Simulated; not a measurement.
# Os: a slab and its surfaces, (10-10), 8 layers, part 2 of 2

What do the surfaces of Os (10-10), 8 layers cost, and how tightly do they hold an electron? The runs shown use PAW and LAPW. Its runs: bulk cell relaxed (PAW); bulk in the slab's orientation (LAPW and PAW); the reference run (PAW); atoms relaxed (PAW).

DFT PBE; a cell built from a prototype (hcp type), not taken from measurement. The steps go on from the part before.

## (7) Slab as cut, PAW

input.yaml reads:

```yaml
crystal:
  lattice:
    - [2.7530333803, 0.0, 0.0]
    - [0.0, 4.3502763544, 0.0]
    - [0.0, 0.0, 23.9473]
  atoms:
    - { symbol: Os, position: [0.0, 0.75, 0.334066412] }
    - { symbol: Os, position: [0.5, 0.25, 0.3672531299] }
    - { symbol: Os, position: [0.5, 0.75, 0.4336265647] }
    - { symbol: Os, position: [0.0, 0.25, 0.4668132826] }
    - { symbol: Os, position: [0.0, 0.75, 0.5331867174] }
    - { symbol: Os, position: [0.5, 0.25, 0.5663734353] }
    - { symbol: Os, position: [0.5, 0.75, 0.6327468701] }
    - { symbol: Os, position: [0.0, 0.25, 0.665933588] }
kpoints:
  mp_grid: { grid: [15, 10, 1] }
scf:
  occupations: { method: fermi_dirac, width: 0.05 }
hamiltonian:
  xc: pbe
  pseudopotentials: { kind: paw }
output:
  forces: true
  stress: true
  eigenvalues: true
  populations: true
efield:
  axis: 3
  amplitude: 0
  dipole_correction: true
```

On the command line:

```console
> dft run input.yaml --threads 3 --pin off --max-ram 8192MiB --backend cpu --events-out ev --progress --plain --runs-dir out
```

The log of the run:

```text
Engine: dft
Pseudopotentials: kind: paw
Pseudopotential: Os, paw, valence charge 16, recommended cutoff 420 eV (normal)
Functional definition: PBE
  parameter kappa = 0.804
  parameter beta = 0.06672455060314922
  exchange = pbe_x(kappa = kappa, mu = beta*pi^2/3)
  correlation = pbe_c(beta = beta)
Crystal: 8 atoms, lattice volume = 286.804 Å³
Basis set: ecut = 420 eV, 5663 PW (Γ), exchange–correlation on 40×60×324 points (8 copies of the dense FFT grid, shifted against one another)
Bands: 77, of which v1, the nominal top of the filled ones, is band 64 counted from 1 (63 counted from 0)
Symmetry: 4 space group operations
k-points: 48 of 150
Non-local potential: Os, projectors of the file, l = 0: 3, l = 1: 2, l = 2: 2, l = 3: 1
PAW form: soft (Blöchl's): semilocal exchange-correlation on the pseudo side does not see the compensation charge
PAW one-centre angular grid: Os, 590 points (default); XC on 64 Gauss nodes
Initial density: superposition of atomic densities (neutral atoms: chi_scale 0, normalization atom), corrected by the library's trained network
Initial wavefunctions: pseudopotential atomic-orbital guess
Functional: x = pbe(κ = 0.804, μ = 0.2195149727645171), c = pbe(β = 0.06672455060314922)
SCF iter   1: F=—  HF=-91071.134862 eV  |F-HF|=—  |Δ(HF+E_count)|=         —  Δρ=1.27e-2  dr2=4.02e0  ethr=1.77e-3  p=0.000 e·Å  D=3.18e-13 V/Å  ΔV_dip=-0.00 eV  dr2_dipole=1.31e-8  V_vac-E_F(+/−)=5.16/5.16 eV  ⟨swp⟩=8.8  Hψ=17568  notcnv=0  defer=15
efield: sawtooth ramp at fractional position 0.9500 (placed from the atoms, in the widest stretch of the axis that holds none; the zero of the levels goes with the place), width 0.1000; the density the first Hamiltonian is built on has a dipole p = 0.000 e·Å; the dipole correction subtracts the counter field D = 3.18e-13 V/Å, which shifts the + side's vacuum level by -0.00 eV against the − side's; the planar-averaged density in the ramp window peaks in size at 1.1e-4 e/Å³
preconditioner: auto → LDOS  [metal: Δε(μ)=0.007 eV  Ē_g=5.294 eV  σ=0.050 eV  W_gap=0.04  n_scr=58 (ndim 8)  ℏωp=17.5 eV  f_vac=0.533  D(μ)=9.03/eV (n_scr^D=58)  β→1.0]
SCF iter   2: F=—  HF=-91071.038973 eV  |F-HF|=—  |Δ(HF+E_count)|=   9.59e-2  Δρ=4.21e-3  dr2=7.22e-2  ethr=1.77e-3  p=0.000 e·Å  D=7.62e-7 V/Å  ΔV_dip=-0.00 eV  dr2_dipole=3.24e-10  V_vac-E_F(+/−)=5.16/5.16 eV  ⟨swp⟩=2.0  Hψ=4579  notcnv=0  defer=49
SCF iter   3: F=—  HF=-91071.034323 eV  |F-HF|=—  |Δ(HF+E_count)|=   4.65e-3  Δρ=2.00e-3  dr2=3.16e-2  ethr=5.64e-5  p=0.000 e·Å  D=4.48e-7 V/Å  ΔV_dip=-0.00 eV  dr2_dipole=1.82e-9  V_vac-E_F(+/−)=5.13/5.13 eV  ⟨swp⟩=2.5  Hψ=6648  notcnv=0  defer=70
SCF iter   4: F=—  HF=-91071.030640 eV  |F-HF|=—  |Δ(HF+E_count)|=   3.68e-3  Δρ=6.24e-4  dr2=3.43e-3  ethr=2.47e-5  p=-0.000 e·Å  D=-4.49e-7 V/Å  ΔV_dip=0.00 eV  dr2_dipole=1.36e-9  V_vac-E_F(+/−)=5.11/5.11 eV  ⟨swp⟩=2.6  Hψ=6325  notcnv=0  defer=70
SCF iter   5: F=—  HF=-91071.030043 eV  |F-HF|=—  |Δ(HF+E_count)|=   5.96e-4  Δρ=1.72e-4  dr2=1.65e-4  ethr=2.68e-6  p=-0.000 e·Å  D=-9.50e-8 V/Å  ΔV_dip=0.00 eV  dr2_dipole=3.61e-11  V_vac-E_F(+/−)=5.11/5.11 eV  ⟨swp⟩=2.3  Hψ=5444  notcnv=0  defer=70
SCF iter   6: F=—  HF=-91071.030051 eV  |F-HF|=—  |Δ(HF+E_count)|=   7.41e-6  Δρ=6.39e-5  dr2=3.41e-5  ethr=1.29e-7  p=0.000 e·Å  D=1.57e-8 V/Å  ΔV_dip=-0.00 eV  dr2_dipole=6.69e-13  V_vac-E_F(+/−)=5.10/5.10 eV  ⟨swp⟩=2.4  Hψ=5960  notcnv=0  defer=70
SCF iter   7: F=—  HF=-91071.030262 eV  |F-HF|=—  |Δ(HF+E_count)|=   2.11e-4  Δρ=3.06e-5  dr2=8.19e-6  ethr=2.67e-8  p=-0.000 e·Å  D=-2.91e-8 V/Å  ΔV_dip=0.00 eV  dr2_dipole=4.84e-11  V_vac-E_F(+/−)=5.09/5.09 eV  ⟨swp⟩=2.2  Hψ=5068  notcnv=0  defer=70
SCF iter   8: F=—  HF=-91071.030262 eV  |F-HF|=—  |Δ(HF+E_count)|=   1.94e-7  Δρ=1.10e-5  dr2=4.42e-7  ethr=6.40e-9  p=0.000 e·Å  D=2.59e-8 V/Å  ΔV_dip=-0.00 eV  dr2_dipole=2.19e-12  V_vac-E_F(+/−)=5.09/5.09 eV  ⟨swp⟩=2.1  Hψ=4903  notcnv=0  defer=70
SCF iter   9: F=-91071.030263 eV  HF=-91071.030263 eV  |F-HF|=4.12e-8  |Δ(HF+E_count)|=   4.55e-7  Δρ=2.93e-6  dr2=3.52e-8  ethr=7.81e-11  p=-0.000 e·Å  D=-1.65e-8 V/Å  ΔV_dip=0.00 eV  dr2_dipole=7.53e-12  V_vac-E_F(+/−)=5.09/5.09 eV  ⟨swp⟩=13.4  Hψ=16982  notcnv=0
SCF 1 converged in 9 iterations: F = -91071.030263 eV  dr2 = 3.52e-8
SCF converged after 9 iterations
Free energy (F): -91071.030263 eV
Harris-Foulkes:  -91071.030263 eV  (|F-HF|=4.12e-8)
Internal energy: -91070.953787 eV  (E = F + TS)
E sigma→0 (E₀):  -91070.992025 eV
Entropy (-TS):   -0.076475 eV (-9.559 meV/atom)
Fermi energy:    7.122440 eV
Dipole field:    D = -0.000003 V/Å  (p = -0.000005 e·Å, saw-weighted, corrected)
Work function:   Φ+ = 5.0904 eV   Φ− = 5.0903 eV
Levels:          The Fermi level and band energies are counted from a zero that moves with the ramp; work functions are not
--- Per-component energies (eV) ---
  E_band       = -2912.407360
  E_kinetic    = 4481.186008
  E_local      = -188169.280318  (includes V_loc(G=0)·N_el)
  E_nonlocal   = -16.448138
  E_hartree    = 92363.061816
  E_xc         = -2124.822581
  E_vxc        = -2260.327482  (∫ρ·V_xc dr)
  E_paw        = -72092.606012  (= ΣΔE_a)
  E_vpaw       = -1673.613313  (= ΣTr[D̂ρ^β])
  E_aug_tail   = -0.000688  (compensation charges beyond the density's cutoff)
  E_efield     = 0.000000  (sawtooth field / dipole correction)
  E_vefield    = 0.000000  (∫n·V_field dr)
  E_ewald      = 74487.956126
  E_smearing   = -0.076475  (= −TS)
  E_closure    = 0.000000  (closes the sum)
  Σ components = -91071.030263   (vs F -91071.030263, Δ=0.00e0)
--- Forces (eV/Å), atoms counted from 1 ---
  atom   1  Os     0.00000000     0.00000000     1.50361945
  atom   2  Os     0.00000000    -0.00000000    -0.64410766
  atom   3  Os     0.00000000    -0.00000000    -0.59372748
  atom   4  Os     0.00000000    -0.00000000    -0.34915069
  atom   5  Os     0.00000000     0.00000000     0.34915105
  atom   6  Os     0.00000000     0.00000000     0.59372895
  atom   7  Os     0.00000000     0.00000000     0.64410740
  atom   8  Os     0.00000000    -0.00000000    -1.50362046
  max |Σ_I F_I| component: 5.71e-7 eV/Å
--- Stress (GPa, compression-positive) ---
       -5.814627       0.000000      -0.000000
        0.000000      -4.541296      -0.000000
       -0.000000      -0.000000      -3.023555
  P = ⅓ Tr σ = -4.4598 GPa (-44.598 kbar)
--- Band table (eV; the first three rows and the last of 48) ---
  k-point 0: bands = ["-79.5646", "-79.5239", "-79.4703", "-79.4646", "-79.3703", "-79.3697", "-79.0888", "-79.0888", "-39.4861", "-39.3088", "-39.2612", "-39.1250", "-39.0592", "-38.9894", "-38.9589", "-38.8874", "-38.8606", "-38.7548", "-38.6867", "-38.6332", "-38.6056", "-38.6013", "-38.5479", "-38.5358", "-38.5310", "-38.5128", "-38.4787", "-38.4558", "-38.2744", "-38.2735", "-38.1638", "-38.1634", "-3.2534", "-1.8684", "-0.4090", "-0.1581", "0.1746", "0.2447", "0.9817", "1.0003", "1.1277", "2.3300", "3.1872", "3.4818", "3.7548", "3.9240", "4.0931", "4.0944", "4.3446", "4.4923", "4.5356", "4.6310", "4.6610", "4.8137", "5.0420", "5.1705", "5.1706", "5.2508", "5.2982", "5.4290", "5.6021", "5.6571", "5.7755", "5.7923", "6.2860", "6.3749", "6.9319", "7.3811", "7.4924", "7.7288", "8.5364", "8.7047", "8.8808", "8.9791", "9.3274", "9.4191", "9.6764"]
  k-point 1: bands = ["-79.5623", "-79.5224", "-79.4725", "-79.4659", "-79.3701", "-79.3695", "-79.0892", "-79.0892", "-39.4650", "-39.3294", "-39.2424", "-39.1649", "-39.0281", "-38.9638", "-38.9538", "-38.8853", "-38.8545", "-38.7497", "-38.6944", "-38.6286", "-38.6119", "-38.6079", "-38.5524", "-38.5335", "-38.5284", "-38.5280", "-38.4743", "-38.4560", "-38.2873", "-38.2863", "-38.1668", "-38.1664", "-3.1348", "-1.7721", "-0.3769", "-0.1450", "0.0287", "0.3000", "1.0060", "1.0264", "1.4219", "2.3431", "3.0911", "3.4303", "3.6011", "3.7527", "3.8425", "4.1206", "4.3005", "4.3310", "4.4144", "4.4983", "4.6512", "4.9260", "4.9372", "4.9828", "5.2276", "5.2374", "5.2746", "5.6318", "5.8748", "5.9079", "6.0242", "6.0714", "6.3360", "6.4581", "6.9139", "7.3582", "7.4834", "7.6791", "8.1792", "8.6465", "8.8768", "8.9383", "9.2858", "9.3630", "9.5666"]
  k-point 2: bands = ["-79.5557", "-79.5182", "-79.4789", "-79.4696", "-79.3696", "-79.3690", "-79.0902", "-79.0902", "-39.4052", "-39.3609", "-39.2166", "-39.2056", "-39.0392", "-38.9082", "-38.8926", "-38.8786", "-38.8367", "-38.7351", "-38.7088", "-38.6384", "-38.6301", "-38.6133", "-38.5688", "-38.5666", "-38.5261", "-38.5215", "-38.4693", "-38.4562", "-38.3228", "-38.3192", "-38.1749", "-38.1744", "-2.7892", "-1.4947", "-0.2785", "-0.2083", "-0.0648", "0.4456", "1.0818", "1.1147", "1.9269", "2.1756", "2.8495", "3.0505", "3.4069", "3.5576", "3.8002", "3.8938", "4.0996", "4.1659", "4.2736", "4.3829", "4.6550", "4.7678", "4.8189", "4.8896", "5.1600", "5.1888", "5.4152", "6.0270", "6.1810", "6.2382", "6.2777", "6.3417", "6.6441", "6.8858", "7.1775", "7.2647", "7.4683", "7.5268", "7.5975", "8.3944", "8.8198", "8.8365", "9.1382", "9.1905", "9.2863"]
  k-point 47: bands = ["-79.4811", "-79.4811", "-79.4749", "-79.4749", "-79.3432", "-79.3432", "-79.0676", "-79.0676", "-39.4030", "-39.4030", "-39.3979", "-39.3979", "-39.1412", "-39.1412", "-39.1172", "-39.1172", "-38.8527", "-38.8527", "-38.8074", "-38.8074", "-38.7239", "-38.7239", "-38.7025", "-38.7025", "-38.6364", "-38.6364", "-38.4775", "-38.4775", "-38.4457", "-38.4457", "-38.3673", "-38.3673", "0.0947", "0.0947", "0.1183", "0.1183", "0.9474", "0.9474", "1.2674", "1.2674", "2.0970", "2.0970", "2.2502", "2.2502", "2.8158", "2.8158", "3.1347", "3.1347", "4.1989", "4.1989", "5.0051", "5.0051", "5.2121", "5.2121", "5.5004", "5.5004", "5.8719", "5.8719", "6.0775", "6.0775", "7.2520", "7.2520", "7.6131", "7.6131", "7.8220", "7.8220", "8.5793", "8.5793", "9.1993", "9.1993", "9.2956", "9.2956", "10.0908", "10.0908", "10.5453", "10.5453", "10.7709"]
--- Löwdin populations: 8 sites ---
  site symbol       q [e]
     0     Os     15.8635
     1     Os     15.8477
     2     Os     15.8007
     3     Os     15.7974
     4     Os     15.7974
     5     Os     15.8007
     6     Os     15.8477
     7     Os     15.8635
  spilling = 0.010791 (of n_electrons = 128.000000)
```

Run time: 44 s. Hardware: 3 threads of Arm Neoverse V2, shared host; peak memory 1.1 GiB.

Result: no gap; largest force 1.504 eV/Å; work function 5.09 eV.

## (8) Atoms relaxed, PAW

Edit input.yaml of step 7 so:

```diff
@@ -25,3 +25,5 @@
   eigenvalues: true
-  populations: true
+relax:
+  f_tol: 0.01
+  max_steps: 40
 efield:
```

On the command line:

```console
> dft run input.yaml --threads 3 --pin off --max-ram 8192MiB --backend cpu --events-out ev --progress --plain --runs-dir out
```

The log of the run (excerpt; [...] marks lines left out):

```text
Warning: output.stress: scf.convergence.dr2_threshold = 1e-7 eV (the SCF's general default) is looser than the 8e-10 eV advised for a printed stress (1e-10 eV for each atom of the cell: 8). What an SCF threshold leaves in a stress goes as its square root, and in the free energy as the [...]
[... 3 set-up lines as earlier in the session ...]
[...]
Crystal: 8 atoms, lattice volume = 286.804 Å³
Basis set: ecut = 420 eV, 5663 PW (Γ), exchange–correlation on 40×60×324 points (8 copies of the dense FFT grid, shifted against one another)
Bands: 77, of which v1, the nominal top of the filled ones, is band 64 counted from 1 (63 counted from 0)
[... 1 set-up line as earlier in the session ...]
k-points: 48 of 150
[...]
SCF iter   1: F=—  HF=-91071.134861 eV  |F-HF|=—  |Δ(HF+E_count)|=         —  Δρ=1.27e-2  dr2=4.02e0  ethr=1.77e-3  p=0.000 e·Å  D=3.83e-13 V/Å  ΔV_dip=-0.00 eV  dr2_dipole=1.31e-8  V_vac-E_F(+/−)=5.16/5.16 eV  ⟨swp⟩=8.8  Hψ=17568  notcnv=0  defer=15
[...]
relax step   1: F+E_penalty+E_count = -91071.03026268 eV  Δ(F+E_penalty+E_count) = +0.000e0 eV  max|allowed force component| = 1.504e0 eV/Å  Δτ_max = 0.0000 Å  (9 SCF iters, dr2 threshold 2.50e-6 eV, accepted)
[...]
relax step   2: F+E_penalty+E_count = -91071.16817080 eV  Δ(F+E_penalty+E_count) = -1.379e-1 eV  max|allowed force component| = 1.089e0 eV/Å  Δτ_max = 0.1948 Å  (6 SCF iters, dr2 threshold 1.00e-4 eV, accepted)
[...]
relax step   3: F+E_penalty+E_count = -91071.25736413 eV  Δ(F+E_penalty+E_count) = -8.919e-2 eV  max|allowed force component| = 6.848e-2 eV/Å  Δτ_max = 0.0558 Å  (5 SCF iters, dr2 threshold 7.41e-5 eV, accepted)
[...]
SCF iter   2: F=—  HF=-91071.257724 eV  |F-HF|=—  |Δ(HF+E_count)|=   6.21e-4  Δρ=3.02e-4  dr2=3.15e-4  ethr=1.11e-5  p=-0.000 e·Å  D=-1.11e-8 V/Å  ΔV_dip=0.00 eV  dr2_dipole=2.82e-12  V_vac-E_F(+/−)=5.03/5.03 eV  ⟨swp⟩=2.0  Hψ=5082  notcnv=0  defer=75
```

## (9) The output, continued: atoms relaxed, PAW files

Output, continued (excerpt; [...] marks lines left out):

```text
SCF iter   3: F=—  HF=-91071.257739 eV  |F-HF|=—  |Δ(HF+E_count)|=   1.57e-5  Δρ=2.26e-4  dr2=3.87e-4  ethr=2.46e-7  p=0.000 e·Å  D=5.65e-8 V/Å  ΔV_dip=-0.00 eV  dr2_dipole=3.90e-13  V_vac-E_F(+/−)=5.03/5.03 eV  ⟨swp⟩=3.0  Hψ=7991  notcnv=0  defer=75
[...]
relax step   4: F+E_penalty+E_count = -91071.25784286 eV  Δ(F+E_penalty+E_count) = -4.787e-4 eV  max|allowed force component| = 3.041e-2 eV/Å  Δτ_max = 0.0135 Å  (6 SCF iters, dr2 threshold 2.93e-7 eV, accepted)
[...]
relax step   5: F+E_penalty+E_count = -91071.25821815 eV  Δ(F+E_penalty+E_count) = -3.753e-4 eV  max|allowed force component| = 1.721e-3 eV/Å  Δτ_max = 0.0047 Å  (6 SCF iters, accepted)
SCF converged after 6 iterations
Free energy (F): -91071.258218 eV
[...]
E sigma→0 (E₀):  -91071.221799 eV
Entropy (-TS):   -0.072839 eV (-9.105 meV/atom)
Fermi energy:    7.158497 eV
[...]
       -4.026048      -0.000000       0.000000
       -0.000000      -1.335848      -0.000000
        0.000000      -0.000000      -0.000396
  P = ⅓ Tr σ = -1.7874 GPa (-17.874 kbar)
--- Band table (eV; the first three rows and the last of 48) ---
[...]
--- Relaxed structure (5 steps of the walk, 5 accepted, 0 SCFs on fresh bases) ---
  F+E_penalty+E_count = -91071.25821815 eV   max|allowed force component| = 1.721e-3 eV/Å
  atoms:
    - { symbol: Os, position: [0.0, 0.7499999999999999, 0.3395049564752414] }
    - { symbol: Os, position: [0.5, 0.24999999999999997, 0.3665466516431499] }
    - { symbol: Os, position: [0.5, 0.7499999999999999, 0.433207089293018] }
    - { symbol: Os, position: [0.0, 0.24999999999999997, 0.4657010668463191] }
    - { symbol: Os, position: [0.0, 0.7499999999999999, 0.534298934514998] }
    - { symbol: Os, position: [0.5, 0.24999999999999997, 0.5667929116095776] }
    - { symbol: Os, position: [0.5, 0.7499999999999999, 0.6334533493345096] }
    - { symbol: Os, position: [0.0, 0.24999999999999997, 0.6604950402831863] }
```

Run time: 3 min. Hardware: 3 threads of Arm Neoverse V2, shared host; peak memory 1.1 GiB.

The steps of the relaxation:

```csv
step,energy from step 1 (eV/cell),largest force component (eV/Å)
1,0.0000,1.5036
2,-0.1379,1.0889
3,-0.2271,0.0685
4,-0.2276,0.0304
5,-0.2280,0.0017
```

Step 1 is the start.

The largest move, 0.13 Å, is shared by several atoms, Os8 among them.

Result: no gap; work function 5.03 eV.

## (10) All runs together

| run | surface energy (J/m²) | work function (eV; upper / lower face where they differ) | gap (eV) | largest force (eV/Å) | time |
| --- | --- | --- | --- | --- | --- |
| Slab as cut, PAW | 3.598 | 5.09 | none | 1.504 | 44 s |
| Atoms relaxed, PAW | 3.445 | 5.03 | none | 0.002 | 3 min |

Surface energy: (F of the slab less that of as many bulk atoms) over twice the area, the bulk computed in the slab's orientation.

## (11) Results

What follows sums up all 2 parts.

| quantity | value |
| --- | --- |
| surface energy (PAW, relaxed) | 3.45 J/m² |
| work function (PAW, relaxed) | 5.03 eV |
| outer layer spacing (PAW) | 0.79 → 0.65 Å |

By PAW the surface costs 3.60 J/m² as cut and 3.45 J/m² relaxed. The outermost spacing changes by -18.5 % (PAW). Thickness wasn't converged, and no reconstruction was sought. Spin-orbit coupling is left out, though the cell holds Os; in elements this heavy it can shift bands and gaps by tenths of an eV.
